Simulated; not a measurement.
# SnGeO4: the cell at several levels of theory

Cell and atoms of SnGeO4 built on the tetragonal host prototype are relaxed in turn with PBE, r2SCAN and PBEsol. This is a trial cell built on a prototype, not taken from a measured structure, and it needn't be the compound's ground state.

Program: an electronic-structure code. PAW datasets, plane waves, zero pressure. Values at 0 K without nuclear motion; spin polarisation is off, and the phase may be a hypothetical one.

**1. Starting point**

This is the cell as the run starts from it, not yet at rest; its lengths are not the crystal's.

It is tetragonal, P-4m2 (No. 115); conventional cell a = 3.117 Å, c = 4.530 Å, 7.33 Å³ an atom. Around Ge lie 4 O at 1.80 Å; around Sn lie 4 O at 1.80 Å; around O lie 2 Ge at 1.80 Å; around O lie 2 Sn at 1.80 Å.

Structure file:

```xyz
6
Lattice="3.1165 0.0000 0.0000 0.0000 3.1165 0.0000 0.0000 0.0000 4.5301" Properties=species:S:1:pos:R:3 pbc="T T T"
Ge    1.5583    1.5583    2.2650
Sn    0.0000    0.0000    0.0000
O     1.5583    0.0000    3.1584
O     0.0000    1.5583    3.6367
O     0.0000    1.5583    1.3717
O     1.5583    0.0000    0.8934
```

**2. Relaxation with PBE**

input.yaml

```yaml
crystal:
  lattice:
    - [3.11650148, 0.0, 0.0]
    - [0.0, 3.11650148, 0.0]
    - [0.0, 0.0, 4.53008025]
  atoms:
    - { symbol: Ge, position: [0.5, 0.5, 0.5] }
    - { symbol: Sn, position: [0.0, 0.0, 0.0] }
    - { symbol: O, position: [0.5, 0.0, 0.69720788] }
    - { symbol: O, position: [0.0, 0.5, 0.80279212] }
    - { symbol: O, position: [0.0, 0.5, 0.30279212] }
    - { symbol: O, position: [0.5, 0.0, 0.19720788] }
kpoints:
  mp_grid: { grid: [8, 8, 6] }
hamiltonian:
  xc: pbe
scf:
  occupations: { method: fermi_dirac, width: 0.02 }
relax:
  f_tol: 0.005
  cell: {}
output:
  write_density: true
  write_potential: true
  elf: true
  volumetric_format: npy
```

On the command line:

```sh
$ dft run input.yaml --threads 4 --pin off --max-ram 6451MiB --backend cpu --events-out ev --progress --plain --runs-dir out
```

The log of the run:

```text
Warning: RAYON_NUM_THREADS=4 ignored (pool sized by the plan → 4); use --threads N
Engine: dft, x86_64-unknown-linux-gnu
Pseudopotentials: kind: paw
Pseudopotential: Ge, paw, valence charge 14, recommended cutoff 420 eV (normal), Ge.paw
Pseudopotential: Sn, paw, valence charge 14, recommended cutoff 420 eV (normal), Sn.paw
Pseudopotential: O, paw, valence charge 6, recommended cutoff 420 eV (normal), O.paw
Functional definition: PBE
  parameter kappa = 0.804
  parameter beta = 0.06672455060314922
  exchange = pbe_x(kappa = kappa, mu = beta*pi^2/3)
  correlation = pbe_c(beta = beta)
Crystal: 6 atoms, lattice volume = 43.999 Å³
Basis set: ecut = 420 eV, 871 PW (Γ), exchange–correlation on 48×48×64 points (8 copies of the dense FFT grid, shifted against one another)
Bands: 32, of which v1, the nominal top of the filled ones, is band 26 counted from 1 (25 counted from 0)
Symmetry: 8 space group operations
Space group: P-4m2 (ITA 115), of the structure as read, at distance tolerance 3.5e-5 Å
k-points: 60 of 384 (time reversal used)
Non-local potential: Ge, projectors of the file, l = 0: 2, l = 1: 2, l = 2: 3, l = 3: 1
Non-local potential: Sn, projectors of the file, l = 0: 2, l = 1: 2, l = 2: 2, l = 3: 2
Non-local potential: O, projectors of the file, l = 0: 2, l = 1: 2, l = 2: 1
PAW form: soft (Blöchl's): semilocal exchange-correlation on the pseudo side does not see the compensation charge
PAW one-centre angular grid: Ge, 590 points (default); XC on 64 Gauss nodes
PAW one-centre angular grid: Sn, 590 points (default); XC on 64 Gauss nodes
PAW one-centre angular grid: O, 110 points (default); XC on 64 Gauss nodes
Initial density: superposition of atomic densities (neutral atoms: chi_scale 0, normalization atom), corrected by the library's trained network
Initial wavefunctions: pseudopotential atomic-orbital guess
Functional: x = pbe(κ = 0.804, μ = 0.2195149727645171), c = pbe(β = 0.06672455060314922)
SCF iter   1: F=—  HF=-12579.083406 eV  |F-HF|=—  |Δ(HF+E_count)|=         —  Δρ=8.40e-3  dr2=3.13e-2  ethr=1.77e-3  ⟨swp⟩=6.2  Hψ=8325  notcnv=0
preconditioner: auto → none  [insulator: Δε(μ)=3.080 eV  Ē_g=23.212 eV  σ=0.020 eV  W_gap=1.00  n_scr=16 (ndim 8)  ℏωp=40.4 eV  f_vac=0.008  D(μ)=0.00/eV (n_scr^D=0)  ε∞_Penn≈4.0]
SCF iter   2: F=—  HF=-12579.071382 eV  |F-HF|=—  |Δ(HF+E_count)|=   1.20e-2  Δρ=3.06e-3  dr2=2.14e-3  ethr=6.01e-5  ⟨swp⟩=3.2  Hψ=4618  notcnv=0  defer=84
SCF iter   3: F=—  HF=-12579.071244 eV  |F-HF|=—  |Δ(HF+E_count)|=   1.37e-4  Δρ=8.73e-4  dr2=1.83e-4  ethr=4.12e-6  ⟨swp⟩=2.0  Hψ=3523  notcnv=0  defer=84
SCF iter   4: F=—  HF=-12579.071285 eV  |F-HF|=—  |Δ(HF+E_count)|=   4.05e-5  Δρ=2.12e-4  dr2=6.89e-6  ethr=3.52e-7  ⟨swp⟩=2.6  Hψ=3331  notcnv=0  defer=84
SCF iter   5: F=—  HF=-12579.071356 eV  |F-HF|=—  |Δ(HF+E_count)|=   7.16e-5  Δρ=4.06e-5  dr2=2.21e-7  ethr=1.32e-8  ⟨swp⟩=2.8  Hψ=3979  notcnv=0  defer=84
SCF iter   6: F=-12579.071357 eV  HF=-12579.071357 eV  |F-HF|=1.17e-9  |Δ(HF+E_count)|=   2.86e-7  Δρ=4.24e-6  dr2=4.56e-9  ethr=1.92e-10  ⟨swp⟩=10.3  Hψ=13032  notcnv=0
SCF 1 converged in 6 iterations: F = -12579.071357 eV  dr2 = 4.56e-9
relax step   1: F+E_penalty+E_count = -12579.07135675 eV  Δ(F+E_penalty+E_count) = +0.000e0 eV  max|allowed force component| = 4.544e0 eV/Å  Δτ_max = 0.0000 Å  P = +167.142 GPa  Ω = 43.999 Å³  (6 SCF iters, dr2 threshold 1.00e-7 eV, accepted)
[... from here on, the SCF cycles and remarks between the steps are left out ...]
relax step   2: F+E_penalty+E_count = -12583.91612708 eV  Δ(F+E_penalty+E_count) = -4.845e0 eV  max|allowed force component| = 9.853e-1 eV/Å  Δτ_max = 0.0513 Å  P = +74.525 GPa  Ω = 50.213 Å³  energy of the carried Pulay correction = -5.020e-2 eV  (8 SCF iters, dr2 threshold 6.00e-7 eV, accepted)
relax step   3: F+E_penalty+E_count = -12585.62752769 eV  Δ(F+E_penalty+E_count) = -1.711e0 eV  max|allowed force component| = 7.586e-1 eV/Å  Δτ_max = 0.0230 Å  P = +28.565 GPa  Ω = 55.619 Å³  energy of the carried Pulay correction = -8.882e-2 eV  (8 SCF iters, dr2 threshold 6.00e-7 eV, accepted)
relax step   4: F+E_penalty+E_count = -12586.09427338 eV  Δ(F+E_penalty+E_count) = -4.667e-1 eV  max|allowed force component| = 5.093e-1 eV/Å  Δτ_max = 0.0350 Å  P = +4.187 GPa  Ω = 59.907 Å³  energy of the carried Pulay correction = -1.166e-1 eV  (8 SCF iters, dr2 threshold 6.00e-7 eV, accepted)
relax step   5: F+E_penalty+E_count = -12586.17529936 eV  Δ(F+E_penalty+E_count) = -8.103e-2 eV  max|allowed force component| = 1.778e-1 eV/Å  Δτ_max = 0.0664 Å  P = +1.988 GPa  Ω = 60.856 Å³  energy of the carried Pulay correction = -1.225e-1 eV  (7 SCF iters, dr2 threshold 6.00e-7 eV, accepted)
relax step   6: F+E_penalty+E_count = -12586.17934124 eV  Δ(F+E_penalty+E_count) = -4.042e-3 eV  max|allowed force component| = 2.732e-2 eV/Å  Δτ_max = 0.0094 Å  P = +0.307 GPa  Ω = 61.278 Å³  energy of the carried Pulay correction = -1.251e-1 eV  (6 SCF iters, dr2 threshold 6.00e-7 eV, accepted)
relax step   7: F+E_penalty+E_count = -12586.17918523 eV  Δ(F+E_penalty+E_count) = +1.560e-4 eV  max|allowed force component| = 7.918e-3 eV/Å  Δτ_max = 0.0023 Å  P = -0.109 GPa  Ω = 61.376 Å³  energy of the carried Pulay correction = -1.257e-1 eV  (4 SCF iters, dr2 threshold 6.00e-7 eV, accepted)
relax step   8: F+E_penalty+E_count = -12586.17938441 eV  Δ(F+E_penalty+E_count) = -1.992e-4 eV  max|allowed force component| = 8.926e-4 eV/Å  Δτ_max = 0.0007 Å  P = -0.008 GPa  Ω = 61.349 Å³  energy of the carried Pulay correction = -1.255e-1 eV  (4 SCF iters, dr2 threshold 7.81e-8 eV, accepted)
relax step   9: F+E_penalty+E_count = -12586.81901882 eV  Δ(F+E_penalty+E_count) = -6.396e-1 eV  max|allowed force component| = 5.240e-2 eV/Å  Δτ_max = 0.0000 Å  P = +11.278 GPa  Ω = 61.349 Å³  stress off target by 1.58e1 GPa  SCF on the basis re-selected at this cell (its energy is not comparable with the rows above)  (10 SCF iters)
relax step  10: F+E_penalty+E_count = -12586.98153260 eV  Δ(F+E_penalty+E_count) = -1.625e-1 eV  max|allowed force component| = 2.695e-1 eV/Å  Δτ_max = 0.0343 Å  P = +1.707 GPa  Ω = 64.835 Å³  energy of the carried Pulay correction = -2.326e-2 eV  (7 SCF iters, dr2 threshold 6.00e-7 eV, accepted)
relax step  11: F+E_penalty+E_count = -12587.00157791 eV  Δ(F+E_penalty+E_count) = -2.005e-2 eV  max|allowed force component| = 9.467e-2 eV/Å  Δτ_max = 0.0357 Å  P = +0.832 GPa  Ω = 66.129 Å³  energy of the carried Pulay correction = -3.451e-2 eV  (6 SCF iters, dr2 threshold 6.00e-7 eV, accepted)
relax step  12: F+E_penalty+E_count = -12587.00216503 eV  Δ(F+E_penalty+E_count) = -5.871e-4 eV  max|allowed force component| = 4.682e-2 eV/Å  Δτ_max = 0.0016 Å  P = +0.207 GPa  Ω = 66.414 Å³  energy of the carried Pulay correction = -3.720e-2 eV  (5 SCF iters, dr2 threshold 6.00e-7 eV, accepted)
relax step  13: F+E_penalty+E_count = -12587.00159704 eV  Δ(F+E_penalty+E_count) = +5.680e-4 eV  max|allowed force component| = 4.677e-2 eV/Å  Δτ_max = 0.0047 Å  P = +0.014 GPa  Ω = 66.486 Å³  energy of the carried Pulay correction = -3.790e-2 eV  (5 SCF iters, dr2 threshold 6.00e-7 eV, accepted)
relax step  14: F+E_penalty+E_count = -12587.00155033 eV  Δ(F+E_penalty+E_count) = +4.672e-5 eV  max|allowed force component| = 5.266e-4 eV/Å  Δτ_max = 0.0031 Å  P = -0.012 GPa  Ω = 66.512 Å³  energy of the carried Pulay correction = -3.815e-2 eV  (5 SCF iters, dr2 threshold 1.37e-7 eV, accepted)
relax step  15: F+E_penalty+E_count = -12587.05607579 eV  Δ(F+E_penalty+E_count) = -5.453e-2 eV  max|allowed force component| = 1.218e-2 eV/Å  Δτ_max = 0.0000 Å  P = +0.375 GPa  Ω = 66.512 Å³  stress off target by 1.44e0 GPa  SCF on the basis re-selected at this cell (its energy is not comparable with the rows above)  (9 SCF iters)
relax step  16: F+E_penalty+E_count = -12587.05808263 eV  Δ(F+E_penalty+E_count) = -2.007e-3 eV  max|allowed force component| = 6.494e-3 eV/Å  Δτ_max = 0.0094 Å  P = +0.036 GPa  Ω = 67.020 Å³  energy of the carried Pulay correction = -2.712e-3 eV  (6 SCF iters, dr2 threshold 6.00e-7 eV, accepted)
relax step  17: F+E_penalty+E_count = -12587.05669325 eV  Δ(F+E_penalty+E_count) = +1.389e-3 eV  max|allowed force component| = 2.196e-3 eV/Å  Δτ_max = 0.0062 Å  P = -0.044 GPa  Ω = 67.307 Å³  energy of the carried Pulay correction = -4.315e-3 eV  (6 SCF iters, dr2 threshold 3.09e-7 eV, accepted)
relax step  18: F+E_penalty+E_count = -12587.05746642 eV  Δ(F+E_penalty+E_count) = -7.732e-4 eV  max|allowed force component| = 3.686e-2 eV/Å  Δτ_max = 0.0045 Å  P = +0.056 GPa  Ω = 67.174 Å³  energy of the carried Pulay correction = -3.565e-3 eV  (6 SCF iters, dr2 threshold 1.55e-7 eV, accepted)
relax step  19: F+E_penalty+E_count = -12587.05759456 eV  Δ(F+E_penalty+E_count) = -1.281e-4 eV  max|allowed force component| = 1.011e-3 eV/Å  Δτ_max = 0.0020 Å  P = +0.003 GPa  Ω = 67.181 Å³  energy of the carried Pulay correction = -3.605e-3 eV  (4 SCF iters, dr2 threshold 8.49e-8 eV, accepted)
relax step  20: F+E_penalty+E_count = -12587.06205134 eV  Δ(F+E_penalty+E_count) = -4.457e-3 eV  max|allowed force component| = 2.674e-3 eV/Å  Δτ_max = 0.0000 Å  P = +0.038 GPa  Ω = 67.181 Å³  stress off target by 1.85e-1 GPa  SCF on the basis re-selected at this cell (its energy is not comparable with the rows above)  (7 SCF iters)
relax step  21: F+E_penalty+E_count = -12587.06168746 eV  Δ(F+E_penalty+E_count) = +3.639e-4 eV  max|allowed force component| = 3.951e-4 eV/Å  Δτ_max = 0.0018 Å  P = +0.007 GPa  Ω = 67.272 Å³  energy of the carried Pulay correction = -4.757e-4 eV  (5 SCF iters, dr2 threshold 8.51e-8 eV, accepted)
relax step  22: F+E_penalty+E_count = -12587.06215276 eV  Δ(F+E_penalty+E_count) = -4.653e-4 eV  max|allowed force component| = 6.943e-4 eV/Å  Δτ_max = 0.0000 Å  P = +0.009 GPa  Ω = 67.272 Å³  stress off target by 4.28e-2 GPa  SCF on the basis re-selected at this cell (its energy is not comparable with the rows above)  (7 SCF iters)
basis re-selected at this cell: Δ(F+E_penalty+E_count) = -4.653e-4 eV, ΔP = +0.002 GPa vs the last step (what re-selecting the basis moved, of the pressure what is left beyond the Pulay correction that the steps carried, after the strain that the cell walked since its last selection, with what the two solves' SCF thresholds leave and, on support functions, any second-order correction that the steps lacked; it is no measure of the basis error at this ecutwfc). This SCF's stress stands 4.28e-2 GPa from its target on what of the cell is left free (relax.cell.stress_tol is 5.00e-2 GPa) and its largest allowed force component is 6.94e-4 eV/Å (relax.f_tol is 5.00e-3 eV/Å): within both
SCF converged after 7 iterations
Free energy (F): -12587.062153 eV
Harris-Foulkes:  -12587.062153 eV  (|F-HF|=7.28e-12)
Internal energy: -12587.062153 eV  (E = F + TS)
E sigma→0 (E₀):  -12587.062153 eV
Fermi energy:    9.279592 eV
--- Per-component energies (eV) ---
  E_band       = -185.550738
  E_kinetic    = 999.588763
  E_local      = -4150.246452  (includes V_loc(G=0)·N_el)
  E_nonlocal   = 586.169803
  E_hartree    = 1873.568697
  E_xc         = -748.338226
  E_vxc        = -532.169441  (∫ρ·V_xc dr)
  E_paw        = -6804.340065  (= ΣΔE_a)
  E_vpaw       = -836.041063  (= ΣTr[D̂ρ^β])
  E_aug_tail   = 0.010208  (compensation charges beyond the density's cutoff)
  E_ewald      = -4343.474880
  E_smearing   = -0.000000  (= −TS)
  E_closure    = -0.000000  (closes the sum)
  Σ components = -12587.062153   (vs F -12587.062153, Δ=0.00e0)
--- Forces (eV/Å), atoms counted from 1 ---
  atom   1  Ge     0.00000000     0.00000000     0.00000000
  atom   2  Sn    -0.00000000    -0.00000000    -0.00000000
  atom   3  O     -0.00000000    -0.00000000    -0.00069425
  atom   4  O     -0.00000000    -0.00000000     0.00031360
  atom   5  O     -0.00000000    -0.00000000     0.00069425
  atom   6  O     -0.00000000    -0.00000000    -0.00031360
  max |Σ_I F_I| component: 6.68e-17 eV/Å
--- Stress (GPa, compression-positive) ---
       -0.007236       0.000000       0.000000
        0.000000      -0.007236       0.000000
        0.000000       0.000000       0.042773
  P = ⅓ Tr σ = 0.0094 GPa (0.094 kbar)
--- Band table (eV; the first three rows and the last of 60) ---
  k-point 0: bands = ["-15.2544", "-15.2164", "-15.1788", "-15.1788", "-14.9907", "-11.9947", "-11.1818", "-11.1565", "-11.1565", "-10.9148", "-10.1738", "-8.1124", "-7.9069", "-6.4556", "3.1130", "4.0779", "4.0779", "5.8397", "6.2853", "6.2853", "6.8375", "7.0545", "7.0545", "8.5526", "8.8676", "8.8676", "9.5978", "12.7822", "14.9609", "16.4519", "19.1517", "19.3696"]
[... 3 lines left out ...]
--- Relaxed structure (18 steps of the walk, 18 accepted, 4 SCFs on fresh bases) ---
  F+E_penalty+E_count = -12587.06215276 eV   max|allowed force component| = 6.943e-4 eV/Å   (the final SCF, on the basis selected at the relaxed cell)
  cell:  # Å, volume = 67.2718 Å³
    - [3.41050485550384, 6.800710550201348e-34, 2.1082202705624176e-32]
    - [6.800710550201348e-34, 3.41050485550384, 0.0]
    - [3.064464134419235e-32, 0.0, 5.783563881922094]
  atoms:
    - { symbol: Ge, position: [0.49999999999999994, 0.49999999999999994, 0.5] }
    - { symbol: Sn, position: [-1.5491297028465432e-33, -4.1810030344674427e-85, -2.333506383630548e-19] }
    - { symbol: O, position: [0.49999999999999994, 1.1500226637347112e-66, 0.6418520161362615] }
    - { symbol: O, position: [1.2568775170612399e-33, 0.49999999999999994, 0.8271272148817856] }
    - { symbol: O, position: [2.977560540418318e-33, 0.49999999999999994, 0.35814798386373886] }
    - { symbol: O, position: [0.49999999999999994, 3.0974058790941275e-67, 0.17287278511821463] }
```

Wall time 47 s (4 threads of AMD EPYC 7R43 (Zen 3), shared host); peak memory 0.51 GiB.

Step by step:

```csv
step,energy change (meV/atom),largest force (eV/Å),pressure (GPa),volume (Å³/atom)
1,0.0,4.5442,167.14,7.333
2,-807.5,0.9853,74.53,8.369
3,-1092.7,0.7586,28.56,9.270
4,-1170.5,0.5093,4.19,9.985
5,-1184.0,0.1778,1.99,10.143
6,-1184.7,0.0273,0.31,10.213
7,-1184.6,0.0079,-0.11,10.229
8,-1184.7,0.0009,-0.01,10.225
9,-1291.3,0.0524,11.28,10.225
10,-1318.4,0.2695,1.71,10.806
11,-1321.7,0.0947,0.83,11.021
12,-1321.8,0.0468,0.21,11.069
13,-1321.7,0.0468,0.01,11.081
14,-1321.7,0.0005,-0.01,11.085
15,-1330.8,0.0122,0.38,11.085
16,-1331.1,0.0065,0.04,11.170
17,-1330.9,0.0022,-0.04,11.218
18,-1331.0,0.0369,0.06,11.196
19,-1331.0,0.0010,0.00,11.197
20,-1331.8,0.0027,0.04,11.197
21,-1331.7,0.0004,0.01,11.212
22,-1331.8,0.0007,0.01,11.212
```

Steps 9, 15, 20, 22 solve the same cell on a plane-wave basis chosen anew, so the energy can jump there without a move.

The table lists every geometry solved, with passes on a fresh basis, whose energies don't compare exactly with the rows above.

|  | before | after | change |
| --- | --- | --- | --- |
| a (Å) | 3.117 | 3.411 | +9.43 % |
| c (Å) | 4.530 | 5.784 | +27.67 % |
| volume (Å³/atom) | 7.333 | 11.212 | +52.89 % |
| shortest distance (Å) | 1.796 | 1.892 | +5.35 % |
| space group | P-4m2 | P-4m2 | same |

Density in a lattice plane of the grid's cell (edges 3.41 and 5.78 Å, at 0.000 of the third edge), which holds Sn and O.

Ten even steps from ' ' (0.03 e/Å³) to '@' (17.00 e/Å³):
```
**==::                  ::==
::..                      ..
                            
                            
              ..            
          ..::--::..        
          ..--==--..        
          ..::--::..        
            ......          
                            
                            
                            
                            
                            
            ..::..          
          ..--==--..        
          ..--==--..        
::..      ....::....      ..
**==::                  ::==
@@##--..              ..--##
```
Columns run along the first of these edges and rows up along the second, over one cell in 14 and 20 even steps from the bottom left corner. Atoms in the plane (fractional): Sn at (1.00, 1.00), O at (0.50, 0.64), O at (0.50, 0.17).

ELF in the same plane.

Ten even steps from ' ' (0.00) to '@' (0.86):
```
    ..::::..::::::..::::..  
....::::....      ....::::..
::::::......::::::......::::
........::++##%%##++::......
    ..--##@@@@@@@@@@##--..  
    ::**@@@@@@%%@@@@@@**::  
    --##@@@@**--**@@@@##--  
    --##@@@@##++##@@@@##--  
    ..++##%%@@%%@@%%##++..  
      ..==++**##**++==..    
          ..::::::..        
                            
        ..::======::..      
      ..==##%%@@%%##==..    
    ..--##@@@@@@@@@@##--..  
....::==%%%%##++##%%%%==::..
::::::==%%%%**--**%%%%==::::
....::::**%%%%##%%%%**::::..
    ..::--**%%%%%%**--::..  
      ::::--++++++--::::    
```
Columns run along the first of these edges and rows up along the second, over one cell in 14 and 20 even steps from the bottom left corner. Atoms in the plane (fractional): Sn at (1.00, 1.00), O at (0.50, 0.64), O at (0.50, 0.17).

Both are smooth fields of the valence electrons: close to the nuclei they are not physical.

Outside the cores ELF peaks at 0.88 beside O, off the lines to its neighbours, 0.6 Å from O; 0.86 in the shell around O, 0.6 Å from O.

(Part 1 of 3 ends here.)
